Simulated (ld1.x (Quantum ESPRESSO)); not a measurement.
**A TM potential for neodymium, from input to tests**

Do these settings give a usable potential? It is generated, then checked for transferability, scattering, ghosts and hardness.

The numbers are computed with ld1.x (Quantum ESPRESSO) 7.5 (PBEsol, scalar-relativistic, spin-unpolarised reference atom).

### 1 Starting point

The settings as typed:

```
element                 : neodymium (Nd, Z = 60)
type                    : norm-conserving Troullier–Martins (Kleinman–Bylander form)
frozen core             : [Xe]
valence charge          : 6
reference configuration : 4f4 5d0 6s2 6p0
partial waves           : 6s (bound): rc 3.35 bohr; 6p (bound, empty): rc 3.95 bohr; 4f (bound): rc 0.85 bohr; 5d (bound, empty): rc 2.45 bohr
local potential         : the d channel
core correction         : Bessel-smoothed model core, default radius (core density twice the valence density)
```

The outer shells as boxes (Hund's rule for the drawing; the calculation is spin-unpolarised):

```
[Xe] core
4f [↑ ][↑ ][↑ ][↑ ][  ][  ][  ]
5d [  ][  ][  ][  ][  ]
6s [↑↓]
6p [  ][  ][  ]
```

An earlier all-electron run gives the scale for the radii.

All-electron outer shells of the reference configuration (PBEsol, scalar-relativistic, ld1.x):

```csv
shell,level (eV),outermost node (bohr),outermost maximum (bohr)
5s,-40.49,0.72,1.32
5p,-22.10,0.77,1.50
6s,-3.52,1.77,3.78
5d,-1.93,0.88,2.24
4f,-1.79,–,0.67
6p,-1.22,2.14,5.04
```

### 2 Generating the potential

Nd.in

```
 &input
   title='Nd', zed=60., rel=1, dft='PBESOL', iswitch=3,
   config='[Xe] 4f4 5d0 6s2 6p0',
   nld=4, rlderiv=4.30, eminld=-2.0, emaxld=5.0, deld=0.02
 /
 &inputp
   pseudotype=2, tm=.true., lloc=2,
   nlcc=.true., new_core_ps=.true.,
   file_pseudopw='Nd.UPF', file_wfcaegen='ae.wfc', file_wfcncgen='nc.wfc', file_beta='beta', file_chi='chi'
 /
4
6S  1  0   2.00   0.00  3.35  3.35  0.0
6P  2  1   0.00   0.00  3.95  3.95  0.0
4F  4  3   4.00   0.00  0.85  0.85  0.0
5D  3  2   0.00   0.00  2.45  2.45  0.0
 &test
   configts(1)='4f4 5d0 6s2 6p0'
 /
```

Run with:

```sh
$ ld1.x < Nd.in > Nd.out
```

What the program wrote to Nd.out (without the banner and most projector matrices):

```text
     Program LD1 v.7.5
     --------------------------- All-electron run ----------------------------

     Nd
     scalar relativistic calculation

     atomic number is 60.00
     dft =PBESOL   lsd =0 sic =0 latt =0  beta=0.20 tr2=1.0E-14
     Exchange-correlation= PBESOL
                           (   1   4  10   8   0   0   0)
     mesh =1257 r(mesh) = 100.04854 a.u. xmin = -7.00 dx = 0.01250
     1 Ry =  13.60569312 eV, c = 137.03599908

     n l     nl                  e(Ry)          e(Ha)          e(eV)
     1 0     1S 1( 2.00)     -3188.7072     -1594.3536    -43384.5722
     2 0     2S 1( 2.00)      -515.7742      -257.8871     -7017.4660
     2 1     2P 1( 6.00)      -461.1226      -230.5613     -6273.8919
     3 0     3S 1( 2.00)      -111.8826       -55.9413     -1522.2398
     3 1     3P 1( 6.00)       -94.6497       -47.3249     -1287.7753
     4 0     4S 1( 2.00)       -22.2330       -11.1165      -302.4951
     4 1     4P 1( 6.00)       -16.5884        -8.2942      -225.6970
     3 2     3D 1(10.00)       -70.7331       -35.3665      -962.3723
     5 0     5S 1( 2.00)        -2.9759        -1.4879       -40.4886
     5 1     5P 1( 6.00)        -1.6241        -0.8120       -22.0968
     4 2     4D 1(10.00)        -8.5677        -4.2839      -116.5699
     4 3     4F 1( 4.00)        -0.1313        -0.0656        -1.7861
     5 2     5D 1( 0.00)        -0.1420        -0.0710        -1.9323
     6 0     6S 1( 2.00)        -0.2587        -0.1294        -3.5199
     6 1     6P 1( 0.00)        -0.0894        -0.0447        -1.2164

     final scf error:  3.2E-15 reached in  36 iterations

     Etot =  -19240.940559 Ry,   -9620.470279 Ha, -261786.332642 eV

     Ekin =   20478.088170 Ry,   10239.044085 Ha,  278618.583385 eV
     Encl =  -46739.732099 Ry,  -23369.866050 Ha, -635926.451591 eV
     Eh   =    7457.887159 Ry,    3728.943579 Ha,  101469.724029 eV
     Exc  =    -437.183789 Ry,    -218.591894 Ha,   -5948.188465 eV

     normalization and overlap integrals

     s(1S/1S) =  1.000000  <r> =   0.0236  <r2> =    0.0008  r(max) =   0.0151
     s(2S/2S) =  1.000000  <r> =   0.1010  <r2> =    0.0120  r(max) =   0.0857
     s(2P/2P) =  1.000000  <r> =   0.0888  <r2> =    0.0096  r(max) =   0.0693
     s(3S/3S) =  1.000000  <r> =   0.2664  <r2> =    0.0811  r(max) =   0.2449
     s(3P/3P) =  1.000000  <r> =   0.2646  <r2> =    0.0811  r(max) =   0.2389
     s(4S/4S) =  1.000000  <r> =   0.6074  <r2> =    0.4164  r(max) =   0.5659
     s(4P/4P) =  1.000000  <r> =   0.6433  <r2> =    0.4707  r(max) =   0.5875
     s(3D/3D) =  1.000000  <r> =   0.2418  <r2> =    0.0688  r(max) =   0.1956
     s(5S/5S) =  1.000000  <r> =   1.4723  <r2> =    2.4392  r(max) =   1.3240
     s(5P/5P) =  1.000000  <r> =   1.7290  <r2> =    3.4006  r(max) =   1.5003
     s(4D/4D) =  1.000000  <r> =   0.7073  <r2> =    0.5807  r(max) =   0.6176
     s(4F/4F) =  1.000001  <r> =   1.1288  <r2> =    1.8389  r(max) =   0.6657
     s(5D/5D) =  1.000000  <r> =   3.3084  <r2> =   13.6163  r(max) =   2.2382
     s(6S/6S) =  1.000000  <r> =   4.4142  <r2> =   22.0900  r(max) =   3.7835
     s(6P/6P) =  1.000000  <r> =   6.0693  <r2> =   42.3072  r(max) =   5.0438

     ------------------------ End of All-electron run ------------------------

     --------------------- Generating NC pseudopotential ---------------------

      Generating local pot.: lloc=2, matching radius rcloc =   2.4500

      Computing core charge for nlcc:

       r > 2.70 : true rho core
      Core charge pseudized with two Bessel functions
      Integrated core pseudo-charge :   8.38

      Wfc   6S  rcut= 3.339  Using Troullier-Martins method

      Wfc   6P  rcut= 3.978  Using Troullier-Martins method

      Wfc   4F  rcut= 0.844  Using Troullier-Martins method

     ------------------- End of pseudopotential generation -------------------

     [... the all-electron block is printed once more ...]


     Computing logarithmic derivative in   4.31426
     Computing logarithmic derivative in   4.31426
     Computing the partial wave expansion
     R is outside the sphere for l=    0 j= 0.00
     R is outside the sphere for l=    1 j= 0.00
       no projector for channel:   2
     R is outside the sphere for l=    3 j= 0.00

     ---------------------- Testing the pseudopotential ----------------------

     Nd
     scalar relativistic calculation

     atomic number is 60.00   valence charge is  6.00
     dft =PBESOL   lsd =0 sic =0 latt =0  beta=0.20 tr2=1.0E-14
     mesh =1257 r(mesh) = 100.04854 xmin = -7.00 dx = 0.01250

     n l     nl             e AE (Ry)        e PS (Ry)    De AE-PS (Ry)
     4 3     4F   1( 4.00)       -0.13127       -0.13086       -0.00041
     3 2     5D   1( 0.00)       -0.14202       -0.14202       -0.00000
     1 0     6S   1( 2.00)       -0.25871       -0.25871        0.00000
     2 1     6P   1( 0.00)       -0.08940       -0.08940       -0.00000

     eps = 6.0E-15  iter =  7

     Etot =  -19240.940559 Ry,   -9620.470279 Ha, -261786.332642 eV
     Etotps =   -26.405982 Ry,     -13.202991 Ha,    -359.271688 eV

     Ekin =     102.864866 Ry,      51.432433 Ha,    1399.547799 eV
     Encl =     -49.404106 Ry,     -24.702053 Ha,    -672.177101 eV
     Ehrt =      18.494517 Ry,       9.247258 Ha,     251.630723 eV
     Ecxc =     -14.708786 Ry,      -7.354393 Ha,    -200.123224 eV
     (Ecc =      -7.641304 Ry,      -3.820652 Ha,    -103.965241 eV)
     Epseu=     -83.652474 Ry,     -41.826237 Ha,   -1138.149885 eV

     ---------------------- End of pseudopotential test ----------------------
```

Wall time 2.2 s (1 thread of Neoverse-V1, shared host). This counts the later configuration tests of the new file too.

Partial waves on a coarse radial grid (AE all-electron, PS pseudo):

| r (bohr) | 6s AE | 6s PS | 5d AE | 5d PS |
| --- | --- | --- | --- | --- |
| 0.198 | -0.1045 | 0.0113 | 0.1260 | 0.0026 |
| 0.395 | 0.1190 | 0.0231 | -0.1632 | 0.0196 |
| 0.593 | 0.1001 | 0.0363 | -0.2249 | 0.0611 |
| 0.790 | -0.0851 | 0.0515 | -0.0860 | 0.1289 |
| 0.988 | -0.2169 | 0.0697 | 0.1009 | 0.2176 |
| 1.185 | -0.2470 | 0.0915 | 0.2652 | 0.3138 |
| 1.383 | -0.1990 | 0.1181 | 0.3903 | 0.4045 |
| 1.580 | -0.1070 | 0.1500 | 0.4757 | 0.4776 |
| 1.778 | 0.0032 | 0.1881 | 0.5291 | 0.5285 |
| 1.975 | 0.1131 | 0.2319 | 0.5577 | 0.5573 |
| 2.173 | 0.2140 | 0.2809 | 0.5683 | 0.5683 |
| 2.370 | 0.3004 | 0.3325 | 0.5665 | 0.5665 |
| 2.568 | 0.3719 | 0.3841 | 0.5564 | 0.5564 |
| 2.765 | 0.4282 | 0.4315 | 0.5411 | 0.5411 |
| 2.963 | 0.4712 | 0.4716 | 0.5226 | 0.5226 |
| 3.160 | 0.5021 | 0.5022 | 0.5026 | 0.5026 |
| 3.358 | 0.5230 | 0.5230 | 0.4817 | 0.4817 |
| 3.555 | 0.5350 | 0.5350 | 0.4606 | 0.4606 |
| 3.753 | 0.5393 | 0.5393 | 0.4393 | 0.4393 |
| 3.950 | 0.5373 | 0.5373 | 0.4181 | 0.4181 |
| 4.148 | 0.5299 | 0.5299 | 0.3971 | 0.3971 |
| 4.345 | 0.5182 | 0.5182 | 0.3765 | 0.3765 |
| 4.542 | 0.5030 | 0.5030 | 0.3563 | 0.3563 |
| 4.740 | 0.4849 | 0.4849 | 0.3364 | 0.3364 |
| 4.938 | 0.4646 | 0.4646 | 0.3171 | 0.3171 |
| 5.135 | 0.4430 | 0.4430 | 0.2984 | 0.2984 |

(Part 1 of 2 ends here.)
